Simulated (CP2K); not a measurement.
**CH4AlNO (SMILES [NH2][Al]1[CH2][O]1): AM1**

What is the vertical electron affinity of CH4AlNO at AM1? 

Program for the calculation: CP2K 2026.2.

2 further runs of the same task are left out: 1 that didn't finish, 1 set aside as unsound or not needed.

**1. The structure to begin with**

CH4AlNO has 8 atoms, charge 0, and is taken as a singlet. As SMILES, `[NH2][Al]1[CH2][O]1`. The shape comes from GFN2-xTB, which is rough for such elements, and wasn't checked as a minimum.

Bond lengths: N1–Al2 1.767 Å, Al2–C3 1.904 Å, Al2–O4 1.675 Å, N1–H5 1.013 Å, N1–H6 1.011 Å, C3–H7 1.088 Å, C3–H8 1.088 Å. Angles: N1–Al2–C3 160.8°, N1–Al2–O4 147.0°, C3–Al2–O4 52.2°, Al2–N1–H5 123.3°, Al2–N1–H6 126.6°, Al2–C3–H7 124.4°, Al2–C3–H8 125.1°, H5–N1–H6 110.0°, H7–C3–H8 110.4°. A long bond or contact: C3–O4 1.588 Å.

**2. The energy at AM1**

Input file molecule.pdb:

```
HETATM    1 N    MOL A   1      -0.984   1.658  -0.378  1.00  0.00           N
HETATM    2 Al   MOL A   1      -0.136   0.121  -0.172  1.00  0.00          AL
HETATM    3 C    MOL A   1       0.917  -1.262   0.605  1.00  0.00           C
HETATM    4 O    MOL A   1       0.246  -1.371  -0.830  1.00  0.00           O
HETATM    5 H    MOL A   1      -1.532   1.886  -1.199  1.00  0.00           H
HETATM    6 H    MOL A   1      -1.020   2.420   0.285  1.00  0.00           H
HETATM    7 H    MOL A   1       0.518  -2.071   1.213  1.00  0.00           H
HETATM    8 H    MOL A   1       1.991  -1.380   0.474  1.00  0.00           H
END
```

Input file gas.inp:

```
&FORCE_EVAL
    METHOD QUICKSTEP
    &DFT
        ! Quickstep
        &QS
            METHOD AM1
            EPS_DEFAULT 1.0E-10
            &SE
                &COULOMB
                    CUTOFF [angstrom] 50
                    RC_RANGE [angstrom] 0
                &END COULOMB
                &EXCHANGE
                    CUTOFF [angstrom] 50
                    RC_RANGE [angstrom] 0
                &END EXCHANGE
            &END SE
        &END QS
        &POISSON
            PERIODIC NONE
            POISSON_SOLVER ANALYTIC
        &END POISSON
        ! SCF settings
        &SCF
            SCF_GUESS ATOMIC
            EPS_SCF 1.0E-06
            MAX_SCF 150
            ADDED_MOS 8
            &DIAGONALIZATION
                ALGORITHM STANDARD
            &END DIAGONALIZATION
            &MIXING
                METHOD DIRECT_P_MIXING
                ALPHA 0.4
            &END MIXING
        &END SCF
        ! extra output
        &PRINT
            &MOMENTS
                PERIODIC F
                REFERENCE COM
                MAX_MOMENT 1
            &END MOMENTS
            &MO ON
                ENERGIES T
                OCCUPATION_NUMBERS T
                NDIGITS 6
                &EACH
                    QS_SCF 0
                &END EACH
                ADD_LAST NUMERIC
            &END MO
            &HIRSHFELD OFF
            &END HIRSHFELD
        &END PRINT
    &END DFT
    ! structure
    &SUBSYS
        &CELL
            ABC 13.5 14.5 12.4
            PERIODIC NONE
        &END CELL
        &TOPOLOGY
            COORD_FILE_NAME molecule.pdb
            COORD_FILE_FORMAT PDB
            CONN_FILE_FORMAT OFF
            &CENTER_COORDINATES
            &END CENTER_COORDINATES
        &END TOPOLOGY
    &END SUBSYS
&END FORCE_EVAL

&GLOBAL
    PROJECT gas
    RUN_TYPE ENERGY
    PRINT_LEVEL MEDIUM
&END GLOBAL
```

Launch:

```bash
OMP_NUM_THREADS=1 cp2k.psmp -i gas.inp > gas.out 2>&1
```

Standard output:

```text
CP2K| version string:                                       CP2K version 2026.2
[...]
 GLOBAL| Method name                                                        CP2K
[...]
 GLOBAL| Run type                                                         ENERGY
[...]
                             - Atoms:                                          8
[...]
                             - Spherical basis functions:                     20
[...]
 Number of electrons:                                                         22
[...]
     1 P_Mix/Diag. 0.40E+00    0.0     0.80228629       -22.3793563833 -2.24E+01
[...]
    18 DIIS/Diag.  0.12E-06    0.0     0.00000026       -27.9066438968 -2.03E-12
  *** SCF run converged in    18 steps ***
  Core-core repulsion energy [eV]:                           1132.60245552002061
  Core Hamiltonian energy [eV]:                             -1239.90269530340242
  Two-electron integral energy [eV]:                        -1304.15631887894119
  Electronic energy [eV]:                                   -1891.98085474287313
  Total energy [eV]:                                         -759.37839922285229
  Atomic reference energy [eV]:                               758.70737495009098
  Heat of formation [kcal/mol]:                               -15.47418856439598
[...]
 SE_DIPOLE| Moment [Debye]          1.00194737      -2.92896510      -0.87202046
 SE_DIPOLE| Derivative [a.u.]       0.00000000       0.00000000       0.00000000
 ENERGY| Total FORCE_EVAL ( QS ) energy [hartree]            -27.906643896756030
[...]
```

Run time: 0.47 s. Hardware: 1 thread of Arm Neoverse N1, shared host; peak memory 0.14 GiB.

**3. The doublet anion**

molecule.pdb is that of step 2.

Input file mol.inp:

```
&GLOBAL
 PROJECT_NAME mol
 RUN_TYPE ENERGY
 PRINT_LEVEL MEDIUM
&END GLOBAL

&FORCE_EVAL
 METHOD QS
 &DFT
  CHARGE -1
  MULTIPLICITY 2
  UKS T
  # Quickstep
  &QS
   METHOD AM1
   EPS_DEFAULT 1.0E-10
   &SE
    &COULOMB
     CUTOFF [angstrom] 50
     RC_RANGE [angstrom] 0
    &END COULOMB
    &EXCHANGE
     CUTOFF [angstrom] 50
     RC_RANGE [angstrom] 0
    &END EXCHANGE
   &END SE
  &END QS
  &POISSON
   PERIODIC NONE
   POISSON_SOLVER ANALYTIC
  &END POISSON
  # SCF settings
  &SCF
   SCF_GUESS ATOMIC
   EPS_SCF 1.0E-06
   MAX_SCF 100
   ADDED_MOS 8
   &DIAGONALIZATION
    ALGORITHM STANDARD
   &END DIAGONALIZATION
   &MIXING
    METHOD DIRECT_P_MIXING
    ALPHA 0.4
   &END MIXING
  &END SCF
  &PRINT
   &MOMENTS
    PERIODIC F
    REFERENCE COM
    MAX_MOMENT 1
   &END MOMENTS
   &MO ON
    ENERGIES T
    OCCUPATION_NUMBERS T
    NDIGITS 6
    &EACH
     QS_SCF 0
    &END EACH
    ADD_LAST NUMERIC
   &END MO
   &HIRSHFELD OFF
   &END HIRSHFELD
  &END PRINT
 &END DFT
 # structure
 &SUBSYS
  &CELL
   ABC [angstrom] 13.5 14.5 12.4
   PERIODIC NONE
  &END CELL
  &TOPOLOGY
   COORD_FILE_NAME molecule.pdb
   COORD_FILE_FORMAT PDB
   CONN_FILE_FORMAT OFF
   &CENTER_COORDINATES
   &END CENTER_COORDINATES
  &END TOPOLOGY
 &END SUBSYS
&END FORCE_EVAL
```

Launch:

```bash
OMP_NUM_THREADS=1 cp2k.psmp -i mol.inp -o mol.out
```

Standard output:

```text
CP2K| version string:                                       CP2K version 2026.2
[...]
 GLOBAL| Method name                                                        CP2K
[...]
 GLOBAL| Run type                                                         ENERGY
[...]
                             - Atoms:                                          8
[...]
                             - Spherical basis functions:                     20
[...]
 Number of electrons:                                                         12
[...]
     1 P_Mix/Diag. 0.40E+00    0.0     0.48402293       -22.6109753501 -2.26E+01
[...]
    33 DIIS/Diag.  0.27E-06    0.0     0.00000064       -27.9093728398 -1.58E-12
  *** SCF run converged in    33 steps ***
  Core-core repulsion energy [eV]:                           1132.60245552002061
  Core Hamiltonian energy [eV]:                             -1257.51319988591445
  Two-electron integral energy [eV]:                        -1269.08382634502254
  Electronic energy [eV]:                                   -1892.05511305842583
  Total energy [eV]:                                         -759.45265753840499
  Atomic reference energy [eV]:                               758.70737495009098
  Heat of formation [kcal/mol]:                               -17.18662613779203
[...]
 SE_DIPOLE| Moment [Debye]          0.74321008      -0.57329136       0.43669982
 SE_DIPOLE| Derivative [a.u.]       0.00000000       0.00000000       0.00000000
 ENERGY| Total FORCE_EVAL ( QS ) energy [hartree]            -27.909372839758127
[...]
```

It took 0.55 s on 1 thread of Arm Neoverse N1, shared host; peak memory 0.14 GiB.

**4. What came out**

Level: AM1.

```
                                         quantity           value
                    singlet CH4AlNO: total energy    -27.90664 Eh
                   singlet CH4AlNO: dipole moment          3.22 D
                     singlet CH4AlNO: HOMO energy        -9.45 eV
                     singlet CH4AlNO: LUMO energy         0.21 eV
                   singlet CH4AlNO: HOMO–LUMO gap         9.66 eV
               singlet CH4AlNO: heat of formation  -15.5 kcal/mol
                      doublet anion: total energy    -27.90937 Eh
doublet anion: HOMO energy (highest over α and β)        -0.37 eV
 doublet anion: LUMO energy (lowest over α and β)         5.95 eV
                 doublet anion: heat of formation  -17.2 kcal/mol
vertical electron affinity (to the doublet anion)        0.074 eV
```

**Reading.** At fixed nuclei the extra electron is bound by 0.07 eV (1.7 kcal/mol). A minimal valence basis can't be trusted even for the sign of an electron affinity.
